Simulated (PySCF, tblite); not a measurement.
# C₇H₁₆BP: geometry, infrared bands and NMR shifts

What infrared bands and NMR shifts should C₇H₁₆BP (`[BH3-][P@+]1(C2CCC2)C[C@H]1C`) show?

Computed with tblite 0.8.0 and PySCF 2.14.0, with density-fitted response routines of our own, on a single molecule in the gas phase. Atoms are numbered from 0 throughout.

## Step 1: The starting structure

25 atoms, charge 0, multiplicity 1; geometry from: force field or distance geometry start.

Bonds of the start (Å): B0–P1 1.90, P1–C2 1.81, C2–C3 1.51, C3–C4 1.51, C4–C5 1.51, P1–C6 1.77, C6–C7 1.52, C7–C8 1.51, C7–P1 1.81, C5–C2 1.51, B0–H9 1.17, B0–H10 1.19, B0–H11 1.19, C2–H12 1.11, C3–H13 1.10, C3–H14 1.12, C4–H15 1.12, C4–H16 1.11, C5–H17 1.09, C5–H18 1.10, C6–H19 1.10, C6–H20 1.12, C7–H21 1.10, C8–H22 1.12, C8–H23 1.12, C8–H24 1.11.

## Step 2: Relaxing the molecule with GFN2-xTB

What the job is given:

```
{"job": {"kind": "relax", "xc": "GFN2-xTB", "basis": "xTB"}, "charge": 0, "multiplicity": 1}
B     -0.127700    -2.329000    -0.759700
P     -0.717000    -0.651100    -0.080000
C      0.492800     0.226800     0.945600
C      1.554400    -0.652600     1.555000
C      2.593900     0.321700     1.066400
C      1.573900     0.750300     0.031700
C     -2.434700    -0.244500    -0.148900
C     -1.584500     0.493800    -1.174900
C     -1.537200     1.967300    -0.867400
H      0.629600    -2.181000    -1.641200
H     -1.111400    -2.914000    -1.099200
H      0.343500    -2.961100     0.129300
H      0.091000     0.973900     1.657900
H      1.591300    -1.653400     1.088500
H      1.533300    -0.694100     2.678000
H      2.794500     1.185200     1.749600
H      3.494800    -0.125400     0.588900
H      1.553800     1.818100    -0.207500
H      1.619700     0.118100    -0.863400
H     -2.933200     0.364900     0.624600
H     -3.102900    -1.027900    -0.580000
H     -1.596200     0.158000    -2.224100
H     -2.295200     2.460000    -1.520900
H     -1.858800     2.167900     0.187200
H     -0.578400     2.452400    -1.126200
```

The run is started by

```sh
$ OMP_NUM_THREADS=1 python probes_run.py task.json out
```

One launch serves the whole session: the jobs run in the order shown.

The log of the run:

```text
step      E/eV     max force
  0    -729.98071    2.528
  1    -730.25968    0.863
  2    -730.35653    0.700
  3    -730.46769    0.391
  4    -730.49442    0.363
  5    -730.51534    0.268
  6    -730.52953    0.217
  7    -730.54568    0.282
  8    -730.56105    0.293
  9    -730.57765    0.262
 10    -730.59320    0.276
 11    -730.60858    0.277
 12    -730.62464    0.264
 13    -730.64307    0.309
 14    -730.66296    0.322
 15    -730.67968    0.222
 16    -730.69237    0.253
 17    -730.70434    0.250
 18    -730.71650    0.311
 19    -730.73058    0.283
 20    -730.74673    0.288
 21    -730.76283    0.287
 22    -730.77680    0.222
 23    -730.78766    0.206
 24    -730.79555    0.176
 25    -730.80105    0.180
 26    -730.80484    0.159
 27    -730.80829    0.129
 28    -730.81242    0.166
 29    -730.81665    0.138
 30    -730.81971    0.099
 31    -730.82158    0.083
 32    -730.82316    0.092
 33    -730.82494    0.096
 34    -730.82671    0.083
 35    -730.82815    0.077
 36    -730.82933    0.089
 37    -730.83057    0.107
 38    -730.83198    0.092
 39    -730.83349    0.065
 40    -730.83442    0.065
 41    -730.83565    0.084
 42    -730.83722    0.084
 43    -730.83907    0.077
 44    -730.84073    0.087
 45    -730.84227    0.089
 46    -730.84400    0.094
 47    -730.84602    0.095
 48    -730.84793    0.085
 49    -730.84941    0.084
 50    -730.85065    0.086
 51    -730.85210    0.081
 52    -730.85383    0.099
 53    -730.85542    0.089
 54    -730.85645    0.057
 55    -730.85704    0.049
 56    -730.85736    0.059
 57    -730.85771    0.044
 58    -730.85801    0.030
 59    -730.85824    0.033
 60    -730.85845    0.033
 61    -730.85866    0.028
 62    -730.85884    0.029
 63    -730.85896    0.022
 64    -730.85902    0.014
 65    -730.85907    0.015
 66    -730.85911    0.013
 67    -730.85917    0.018
 68    -730.85924    0.024
 69    -730.85933    0.023
 70    -730.85943    0.024
 71    -730.85951    0.020
 72    -730.85960    0.020
 73    -730.85970    0.025
 74    -730.85982    0.024
 75    -730.85996    0.025
 76    -730.86011    0.029
 77    -730.86025    0.029
 78    -730.86037    0.024
 79    -730.86047    0.021
 80    -730.86056    0.019
 81    -730.86064    0.021
 82    -730.86071    0.017
 83    -730.86077    0.017
 84    -730.86082    0.013
 85    -730.86085    0.011
 86    -730.86087    0.010
```

The steps of the relaxation: (not every step is listed)

```tsv
step	energy from step 0 (eV)	largest force (eV/Å)
0	0.0000	2.5284
1	-0.2790	0.8634
2	-0.3758	0.6998
3	-0.4870	0.3908
4	-0.5137	0.3633
5	-0.5346	0.2682
6	-0.5488	0.2167
7	-0.5650	0.2825
8	-0.5803	0.2933
15	-0.6990	0.2219
22	-0.7961	0.2217
29	-0.8359	0.1375
36	-0.8486	0.0890
43	-0.8584	0.0772
50	-0.8699	0.0856
57	-0.8770	0.0438
64	-0.8783	0.0143
71	-0.8788	0.0197
78	-0.8797	0.0245
81	-0.8799	0.0205
82	-0.8800	0.0166
83	-0.8801	0.0169
84	-0.8801	0.0133
85	-0.8801	0.0108
86	-0.8802	0.0097
```

Close pairs (by a distance rule), those that changed most:

```tsv
bond	before (Å)	after (Å)	change (Å)
P1–C6	1.767	1.828	+0.062
B0–P1	1.904	1.946	+0.042
P1–C2	1.813	1.854	+0.041
C3–H14	1.124	1.088	-0.036
C8–H23	1.121	1.086	-0.034
C6–H20	1.116	1.082	-0.034
C2–C3	1.507	1.540	+0.033
C2–C5	1.509	1.542	+0.032
```

The end geometry stands in the next job.

## Step 3: Vibrational analysis with GFN2-xTB

What the job is given:

```
{"job": {"kind": "ir", "xc": "GFN2-xTB", "basis": "xTB"}, "charge": 0, "multiplicity": 1}
B     -0.122007    -2.484315    -1.000768
P     -0.615352    -0.753225    -0.260600
C      0.461011     0.257454     0.860662
C      1.468228    -0.577560     1.673395
C      2.610113     0.305486     1.150880
C      1.640999     0.951598     0.151831
C     -2.337164    -0.259450     0.106373
C     -1.731132     0.426602    -1.112836
C     -1.541855     1.923223    -1.116451
H      0.905361    -2.302703    -1.571153
H     -1.041258    -2.728378    -1.715697
H     -0.029127    -3.212695    -0.064887
H     -0.135880     0.928539     1.480184
H      1.532639    -1.604925     1.316947
H      1.319632    -0.583095     2.751604
H      2.982793     1.006397     1.895647
H      3.452164    -0.226084     0.714246
H      1.618468     2.039807     0.141653
H      1.781097     0.591395    -0.867300
H     -2.519457     0.358861     0.976083
H     -3.113639    -0.992731    -0.068577
H     -2.095195     0.045246    -2.063951
H     -2.486193     2.414008    -1.353193
H     -1.205029     2.283124    -0.148287
H     -0.810153     2.217568    -1.866673
```

The log of the run:

```text
mode    cm-1     km/mol
  1      38.9      0.48
  2      56.7      1.12
  3      80.1      2.52
  4     110.1      2.53
  5     118.7      1.72
  6     153.9      1.34
  7     163.6      0.28
  8     178.1      0.40
  9     244.7      0.13
 10     297.2      1.43
 11     318.9      2.34
 12     396.6      0.79
 13     454.0      0.57
 14     619.9     33.07
 15     673.8     16.56
 16     705.4     19.29
 17     747.7      7.10
 18     763.4      1.39
 19     770.7      6.85
 20     806.5      5.37
 21     812.8      7.41
 22     832.7     10.04
 23     887.7     16.41
 24     939.5     12.98
 25     980.1      0.62
 26     990.6      6.11
 27     992.9     15.27
 28    1003.1      3.82
 29    1038.8      5.74
 30    1040.0     11.71
 31    1062.9     22.00
 32    1075.3    181.92
 33    1087.9     29.60
 34    1099.6      1.36
 35    1138.6      5.98
 36    1170.1      9.35
 37    1179.6      1.65
 38    1184.3      0.42
 39    1199.4     28.79
 40    1206.4      0.41
 41    1212.7     36.18
 42    1219.5      2.52
 43    1249.6      0.29
 44    1260.7      0.79
 45    1265.6      1.76
 46    1311.6      1.55
 47    1402.0      1.67
 48    1411.2      1.33
 49    1464.4      0.86
 50    1466.8      0.05
 51    1488.3      1.23
 52    1489.3      1.30
 53    1494.6      3.58
 54    2451.0    177.47
 55    2453.1    167.42
 56    2460.5    136.07
 57    2943.4     19.14
 58    2985.6      8.50
 59    2992.2     10.83
 60    2995.6      1.95
 61    2999.9     50.30
 62    3003.1      9.59
 63    3007.1     41.66
 64    3015.7     78.03
 65    3023.0     42.94
 66    3025.8     26.12
 67    3040.4      9.33
 68    3049.0     15.87
 69    3058.5     25.18
```

The strongest bands and the atoms that carry them (share of the mass-weighted mode):

```tsv
cm⁻¹	km/mol	atoms
1075	181.9	H9 27 %, H10 27 %, H11 25 %, B0 13 %
2451	177.5	H11 43 %, H10 42 %
2453	167.4	H10 48 %, H11 31 %, H9 14 %
2460	136.1	H9 75 %, H11 19 %
3000	50.3	H22 73 %, H17 11 %
3007	41.7	H14 55 %, H13 32 %
3016	78.0	H15 60 %, H14 14 %, H17 10 %
3023	42.9	H16 85 %
```

## Step 4: NMR shieldings: PBE0/pcSseg-1

The job, as its differences from that of step 3:

```diff
@@ -1,2 +1,2 @@
-{"job": {"kind": "ir", "xc": "GFN2-xTB", "basis": "xTB"}, "charge": 0, "multiplicity": 1}
+{"job": {"kind": "nmr", "xc": "PBE0", "basis": "pcSseg-1"}, "charge": 0, "multiplicity": 1}
 B     -0.122007    -2.484315    -1.000768
```

With the program's defaults for keys left out, this is: GIAO PBE0/pcSseg-1 NMR shielding, non-relativistic, gas phase.

The log of the run:

```text
coarse grid: 20232 points
cycle   1  E = -641.8229359406  dE =  1.062e+00  |g| = 5.063e-01  |ddm| = 4.411e+00
cycle   2  E = -641.8256183593  dE = -2.682e-03  |g| = 5.181e-01  |ddm| = 1.118e+00
cycle   3  E = -641.9008366267  dE = -7.522e-02  |g| = 5.551e-02  |ddm| = 5.511e-01
cycle   4  E = -641.9014871627  dE = -6.505e-04  |g| = 2.269e-02  |ddm| = 9.217e-02
cycle   5  E = -641.9016345280  dE = -1.474e-04  |g| = 5.030e-03  |ddm| = 3.146e-02
cycle   6  E = -641.9016397709  dE = -5.243e-06  |g| = 2.089e-03  |ddm| = 6.938e-03
final grid: 187544 points
cycle   7  E = -641.9591891999  dE = -7.751e-05  |g| = 1.097e-02  |ddm| = 5.293e-02
cycle   8  E = -641.9591766256  dE =  1.257e-05  |g| = 1.328e-02  |ddm| = 2.097e-02
cycle   9  E = -641.9592207622  dE = -4.414e-05  |g| = 1.068e-03  |ddm| = 1.166e-02
cycle  10  E = -641.9592210663  dE = -3.041e-07  |g| = 2.769e-04  |ddm| = 1.514e-03
cycle  11  E = -641.9592210857  dE = -1.946e-08  |g| = 9.788e-05  |ddm| = 3.713e-04
cycle  12  E = -641.9592210880  dE = -2.276e-09  |g| = 3.012e-05  |ddm| = 1.475e-04
cycle  13  E = -641.9592210883  dE = -2.617e-10  |g| = 6.519e-06  |ddm| = 4.274e-05
converged SCF energy = -641.9592210883

GIAO shielding tensors (ppm)
atom      isotropic    diamagn.    paramagn.     s11        s22        s33       span
  0 B      151.459     189.892     -38.433    141.710    149.930    162.736     21.026
  1 P      459.917     969.458    -509.541    273.468    303.874    802.409    528.942
  2 C      154.894     253.726     -98.832    143.014    153.022    168.647     25.633
  3 C      164.276     249.761     -85.486    149.071    159.774    183.983     34.912
  4 C      166.027     253.889     -87.861    152.151    164.891    181.040     28.888
  5 C      161.361     249.269     -87.908    145.786    153.703    184.596     38.810
  6 C      166.355     261.508     -95.153    139.513    164.715    194.836     55.323
  7 C      166.686     260.742     -94.056    131.539    168.885    199.635     68.096
  8 C      169.055     247.593     -78.538    156.204    162.929    188.032     31.827
  9 H       30.367      30.093       0.274     26.579     29.112     35.409      8.829
 10 H       31.537      30.291       1.246     26.844     29.791     37.974     11.130
 11 H       30.461      29.655       0.807     26.690     28.835     35.859      9.168
 12 H       29.560      35.006      -5.445     24.604     30.885     33.192      8.588
 13 H       28.870      31.299      -2.430     24.559     29.980     32.069      7.510
 14 H       29.532      30.575      -1.042     25.651     26.797     36.150     10.499
 15 H       29.505      30.108      -0.603     26.176     26.640     35.699      9.524
 16 H       29.535      29.608      -0.073     25.659     26.553     36.394     10.735
 17 H       29.488      31.839      -2.351     24.870     28.663     34.932     10.062
 18 H       29.363      32.578      -3.216     26.085     29.703     32.299      6.214
 19 H       31.140      34.611      -3.470     25.927     28.891     38.603     12.676
 20 H       30.378      32.852      -2.474     24.822     26.223     40.089     15.267
 21 H       30.299      33.895      -3.595     23.533     28.121     39.244     15.711
 22 H       29.901      28.193       1.708     24.661     26.902     38.142     13.482
 23 H       31.238      32.644      -1.406     25.790     31.542     36.383     10.593
 24 H       30.025      31.109      -1.084     25.269     27.955     36.851     11.582
```

It took 3.1 min on 1 thread, shared host.

Shifts follow as δ = σ(reference) − σ, with reference shieldings (ppm) from runs at the same level and on the same kind of geometry: 1H TMS 31.72, 13C TMS 186.9, 31P H3PO4 318.4, 11B BF3·OEt2 100.1. The references are single molecules in the gas phase, so shifts against H2O, NH3, PH3, H3PO4 or CFCl3 are not on the usual liquid scales and can be off by tens of ppm. Atoms listed in one row are averaged.

```tsv
atoms	environment	σ (ppm)	δ (ppm)	δ scaled to CDCl3
C2	sp3 CH bonded to P	154.9	32.0	29.3
C5	sp3 CH2 in a ring	161.4	25.6	23.0
C3	sp3 CH2 in a ring	164.3	22.6	20.2
C4	sp3 CH2 in a ring	166.0	20.9	18.5
C6	three-membered-ring carbon	166.4	20.6	18.2
C7	three-membered-ring carbon	166.7	20.2	17.8
C8	methyl carbon	169.1	17.9	15.5
H13	hydrogen on an sp3 CH2 in a ring	28.87	2.85	2.79
H18	hydrogen on an sp3 CH2 in a ring	29.36	2.35	2.32
H17	hydrogen on an sp3 CH2 in a ring	29.49	2.23	2.21
H15	hydrogen on an sp3 CH2 in a ring	29.50	2.21	2.19
H14	hydrogen on an sp3 CH2 in a ring	29.53	2.18	2.16
H16	hydrogen on an sp3 CH2 in a ring	29.54	2.18	2.16
H12	hydrogen on an sp3 CH bonded to P	29.56	2.16	2.14
H21	hydrogen on a three-membered-ring carbon	30.30	1.42	1.44
H20	hydrogen on a three-membered-ring carbon	30.38	1.34	1.37
H22, H23, H24	hydrogen on a methyl carbon	30.39	1.33	1.36
H9, H10, H11	hydrogen on a boron bonded to P	30.79	0.93	–
H19	hydrogen on a three-membered-ring carbon	31.14	0.58	0.65
B0	boron bonded to P, 3 H	151.5	-51.4	–
P1	phosphorus bonded to 3 C, B, in a 3-membered ring	459.9	-141.5	–
```

The scaled column applies a straight-line fit of computed shieldings to shifts measured in CDCl3 (root-mean-square error 0.16 ppm for H, 1.9 ppm for C).

The run also stored atomic charges by several schemes (e):

```tsv
atoms	Mulliken	IAO	Hirshfeld	ESP fit
B0	-0.15	-0.65	-0.15	-0.31
P1	0.39	0.91	0.34	0.14
C2	-0.52	-0.30	-0.05	0.28
C3	-0.14	-0.26	-0.07	-0.16
C4	-0.22	-0.26	-0.07	-0.07
C5	-0.15	-0.26	-0.07	-0.11
C6	-0.31	-0.45	-0.11	-0.51
C7	-0.44	-0.28	-0.05	0.12
C8	-0.18	-0.41	-0.11	-0.47
```

Mayer bond orders: B0–P1 0.81, P1–C2 0.92, C2–C3 0.99, C3–C4 1.05, C4–C5 1.05, P1–C6 0.93, C6–C7 0.91, C7–C8 1.03, C7–P1 0.90, C5–C2 0.98.

Ring of atoms P1, C6, C7: NICS(0) -34.7, NICS(1) -8.7, NICS(1)zz -19.4 ppm (means of both faces).

In rings of three or four atoms NICS is ruled by the nearby σ bonds, so it says little on aromaticity.

Ring of atoms C2, C3, C4, C5: NICS(0) 1.5, NICS(1) 0.2, NICS(1)zz 5.5 ppm (means of both faces).

The fields below are evaluated on a grid from the run's orbitals.

Frontier orbitals at PBE0/pcSseg-1, with the share of their density that lies nearest to each atom:

```tsv
orbital	energy (eV)	lies on
HOMO	-7.53	H11 20 %; P1 17 %; C7 15 %
LUMO	0.33	P1 29 %; C6, C7 about 10 % each
```

ELF in a plane through or near 7 of the atoms.

Values, 10 rows by 14 columns:
```
0.00 0.00 0.00 0.00 0.00 0.00 0.00 0.00 0.00 0.00 0.00 0.00 0.00 0.00
0.00 0.00 0.00 0.00 0.00 0.00 0.00 0.00 0.00 0.00 0.00 0.00 0.00 0.00
0.00 0.00 0.00 0.00 0.01 0.70 0.32 0.00 0.04 0.04 0.11 0.06 0.00 0.00
0.00 0.00 0.07 0.22 0.13 1.00 0.96 0.01 0.42 0.58 0.92 0.98 0.01 0.00
0.00 0.01 0.18 0.69 0.87 0.50 0.56 0.03 0.19 0.84 0.33 0.01 0.00 0.00
0.00 0.01 0.88 0.98 0.25 0.03 0.10 0.56 0.89 0.72 1.00 0.63 0.00 0.00
0.00 0.00 0.00 0.00 0.04 0.01 0.25 0.83 0.65 0.04 0.04 0.01 0.00 0.00
0.00 0.00 0.00 0.00 0.00 0.10 0.56 0.76 0.98 0.99 0.27 0.00 0.00 0.00
0.00 0.00 0.00 0.00 0.00 0.09 0.56 0.32 0.77 0.96 0.07 0.00 0.00 0.00
0.00 0.00 0.00 0.00 0.00 0.00 0.00 0.00 0.00 0.00 0.00 0.00 0.00 0.00
```
The map spans 12.0 Å across and 11.6 Å up, centred on the molecule. Atoms in the plane (x, y in Å): B0 (0.3, -2.6), C5 (-1.4, 1.1), C8 (2.1, 1.7), H10 (1.4, -3.0), H16 (-3.4, 0.1), H17 (-1.3, 2.2), H21 (2.8, -0.3).

log10 of the density (e/Å³) in the same plane.

Ten even steps from ' ' (-4.0) to '@' (1.3):
```
                                                        
                                                        
                                                        
                  ................::::::::....          
            ....::--====--::::------======--::..        
      ....::::--==++++**++==--==++++++++++++==--..      
    ..::--======++**####**++====**########**++--::      
    ..--==++++****######**++==++**##%%####**++--::      
  ..::--++**########@@%%##++++++++######**++==::..      
  ..::--++**############**++++****########++==::..      
    ::--++**##****++++++++******##########**==--..      
    ..::--==++++========++****##**********++==::..      
        ..::::----======++**####**++======--::..        
            ..::----==++**######****++==--::..          
              ..::--==++**##@@######**==--..            
                ::--==++********##**++==--..            
                ..::--==++++++++++++==--::..            
                  ..::::------------::::..              
                      ................                  
                                                        
```
The map spans 12.0 Å across and 11.6 Å up, centred on the molecule. Atoms in the plane (x, y in Å): B0 (0.3, -2.6), C5 (-1.4, 1.1), C8 (2.1, 1.7), H10 (1.4, -3.0), H16 (-3.4, 0.1), H17 (-1.3, 2.2), H21 (2.8, -0.3).

On the surface of density 0.002 e/bohr³ the electrostatic potential runs from -1.44 to 1.22 V.

## Step 5: What came out

| quantity | value |
| --- | --- |
| strongest single infrared mode (GFN2-xTB) | 1075 cm⁻¹, 182 km/mol |
| zero-point energy (GFN2-xTB) | 132.8 kcal/mol |
| 13C shifts against TMS (PBE0/pcSseg-1) | 32.0, 25.6, 22.6, 20.9, 20.6, 20.2, 17.9 ppm |
| 1H shifts against TMS (PBE0/pcSseg-1, means over atoms taken as alike) | 2.85, 2.35, 2.23, 2.21, 2.18, 2.18, 2.16, 1.42, 1.34, 1.33, 0.93, 0.58 ppm |
| 11B shifts against BF3·OEt2 (PBE0/pcSseg-1) | -51.4 ppm |
| 31P shifts against H3PO4 (PBE0/pcSseg-1) | -141.5 ppm |
| surface potential, least and greatest | -1.44 V and 1.22 V |

What this shows: Over 86 steps the energy fell by 0.880 eV; of the close pairs, P1–C6 changed most, 1.767 to 1.828 Å. All 69 modes are real, so the xTB geometry is a minimum. The strongest single mode, at 1075 cm⁻¹, moves mainly H9, H10 and H11. GFN2-xTB is a fitted tight-binding method: band positions and strengths are rough. Its intensities can rank the bands wrongly. At PBE0/pcSseg-1: Shielding is most anisotropic at P1 (span 529 ppm, paramagnetic term -510 ppm).
